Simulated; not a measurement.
**MP2/def2-SVP run of CH3NOSSi (SMILES [H]/N=C1/S[SiH]1O)**

What is the vertical singlet–triplet gap of CH3NOSSi at MP2/def2-SVP? 

The results are computed with an electronic-structure code.

93 further runs of the same task are left out: 93 set aside as unsound or not needed. Runs told in other sessions of the task aren't counted.

### 1 The molecule

The species is CH3NOSSi (8 atoms), meant as a singlet with charge 0. As SMILES, `[H]/N=C1/S[SiH]1O`. The shape is that of a PBE0-D4/def2-TZVP optimisation. This is one conformer, not always the lowest.

Bond lengths: N1–C2 1.252 Å, C2–S3 1.831 Å, C2–Si4 1.825 Å, S3–Si4 2.100 Å, Si4–O5 1.628 Å, N1–H6 1.020 Å, Si4–H7 1.472 Å, O5–H8 0.960 Å. Some angles: N1–C2–S3 127.6°, N1–C2–Si4 162.3°, S3–C2–Si4 70.1°, C2–S3–Si4 54.8°, C2–Si4–S3 55.1°, C2–Si4–O5 124.0°, S3–Si4–O5 121.8°, C2–N1–H6 110.6°, C2–Si4–H7 122.3°, S3–Si4–H7 120.6°.

### 2 The energy at MP2/def2-SVP

Input file job.yaml:

```yaml
crystal:
  periodic: [false, false, false]
  atoms:
    - {symbol: "N", position_ang: [0.190900, 1.673800, 1.393300]}
    - {symbol: C, position_ang: [0.219800, 0.565600, 0.811600]}
    - {symbol: S, position_ang: [-0.007900, -1.092800, 1.554500]}
    - {symbol: Si, position_ang: [0.323000, -0.715300, -0.484600]}
    - {symbol: O, position_ang: [-0.831600, -0.972800, -1.603400]}
    - {symbol: H, position_ang: [0.347300, 2.431900, 0.729100]}
    - {symbol: H, position_ang: [1.597600, -1.091500, -1.118200]}
    - {symbol: H, position_ang: [-1.746800, -0.856000, -1.337900]}
basis:
  gaussian: {orbitals: def2-SVP}
correlation: {method: mp2, frozen_orbitals: {C: 1, H: 0, "N": 1, O: 1, S: 5, Si: 5}}
accuracy: high
```

Command:

```console
$ dft run job.yaml --threads 1 --pin off --max-ram 2610MiB --events-out events.jsonl --progress --plain --runs-dir runs
```

Standard output:

```text
Warning: RAYON_NUM_THREADS=1 ignored (pool sized by the plan → 1); use --threads N
Functional definition: HF
  name "HF"
  exchange = exact_x
  correlation = 0
2023 factors; integrals over basis functions are off by at most 5.1e-8 eV
mean field evaluation 1: about -23262.9481 eV, gradient 4.2e1 eV
mean field evaluation 2: about -23262.9600 eV, gradient 4.2e1 eV
mean field evaluation 4: about -23266.9254 eV, gradient 3.7e0 eV
mean field evaluation 8: about -23267.0105 eV, gradient 6.1e-1 eV
mean field evaluation 16: about -23267.0153 eV, gradient 3.0e-8 eV
mean field -23267.01529201 eV, -855.0470410320 hartree, gradient 3.0e-8 eV, S^2 0.000000; 0 other end points of the search recorded, 0 dependent functions left out
13 core orbitals not correlated: weight in the atoms' cores, before any rotation towards them, 1.000 or more for the frozen orbitals, at most 0.000 for the correlated occupied ones
reference -23267.01529201 eV, -855.0470410320 hartree; 14, 14 occupied and 66, 66 virtual orbitals, 2023 factors
second order -18.94671931 eV of doubles, -0.00000000 eV of singles
Total energy: -23285.96201133 eV, -855.7433201243 hartree
```

Run time: 4.5 s. Hardware: 1 thread of Arm Neoverse V2, shared host; peak memory 0.28 GiB.

### 3 The triplet

Input file molecule.yaml:

```yaml
crystal:
  periodic: [false, false, false]
  atoms:
    - symbol: N
      position_ang: [0.190900, 1.673800, 1.393300]
    - symbol: C
      position_ang: [0.219800, 0.565600, 0.811600]
    - symbol: S
      position_ang: [-0.007900, -1.092800, 1.554500]
    - symbol: Si
      position_ang: [0.323000, -0.715300, -0.484600]
    - symbol: O
      position_ang: [-0.831600, -0.972800, -1.603400]
    - symbol: H
      position_ang: [0.347300, 2.431900, 0.729100]
    - symbol: H
      position_ang: [1.597600, -1.091500, -1.118200]
    - symbol: H
      position_ang: [-1.746800, -0.856000, -1.337900]
basis:
  gaussian:
    orbitals: def2-SVP
accuracy: high
correlation:
  method: mp2
  frozen_orbitals: {C: 1, H: 0, "N": 1, O: 1, S: 5, Si: 5}
magnetization:
  spin_polarized: true
  initial_magnetization: 2
total_charge: 0
```

Command:

```console
$ dft run molecule.yaml --threads 1 --pin off --max-ram 2610MiB --events-out events.jsonl --progress --plain --runs-dir runs
```

Standard output:

```text
Warning: RAYON_NUM_THREADS=1 ignored (pool sized by the plan → 1); use --threads N
[... 4 set-up lines as earlier in the session ...]
2023 factors; integrals over basis functions are off by at most 5.1e-8 eV
mean field evaluation 1: about -23258.9654 eV, gradient 2.9e1 eV
mean field evaluation 2: about -23258.9790 eV, gradient 2.9e1 eV
mean field evaluation 4: about -23263.2145 eV, gradient 3.4e0 eV
mean field evaluation 8: about -23263.6064 eV, gradient 7.9e-1 eV
mean field evaluation 16: about -23263.6755 eV, gradient 2.5e-2 eV
mean field evaluation 32: about -23263.4120 eV, gradient 5.6e0 eV
mean field evaluation 64: about -23263.6750 eV, gradient 1.5e-1 eV
mean field evaluation 96: about -23263.6512 eV, gradient 1.3e0 eV
mean field evaluation 128: about -23263.6268 eV, gradient 2.3e0 eV
mean field -23263.67557274 eV, -854.9243086127 hartree, gradient 3.5e-8 eV, S^2 2.031621; 6 other end points of the search recorded, 0 dependent functions left out
13 core orbitals not correlated: weight in the atoms' cores, before any rotation towards them, 1.000 or more for the frozen orbitals, at most 0.000 for the correlated occupied ones
reference -23263.67557274 eV, -854.9243086127 hartree; 15, 13 occupied and 65, 67 virtual orbitals, 2023 factors
second order -18.05207246 eV of doubles, -0.00000000 eV of singles
Total energy: -23281.72764520 eV, -855.5877100393 hartree
```

Wall time 34 s (1 thread of Arm Neoverse V2, shared host); peak memory 0.37 GiB.

### 4 Outcome

At MP2/def2-SVP, 13 core orbitals frozen:

| quantity | value |
| --- | --- |
| singlet: total energy | -855.74332 Eh |
| singlet: correlation energy (13 core orbitals frozen) | -696.3 mEh |
| triplet: total energy | -855.58771 Eh |
| triplet: correlation energy (13 core orbitals frozen) | -663.4 mEh |
| triplet: ⟨S²⟩ of the reference determinant | 2.032 |
| vertical energy of the triplet above the singlet | 4.234 eV |

What this shows: At this shape the triplet lies 4.23 eV (409 kJ/mol) above the singlet.
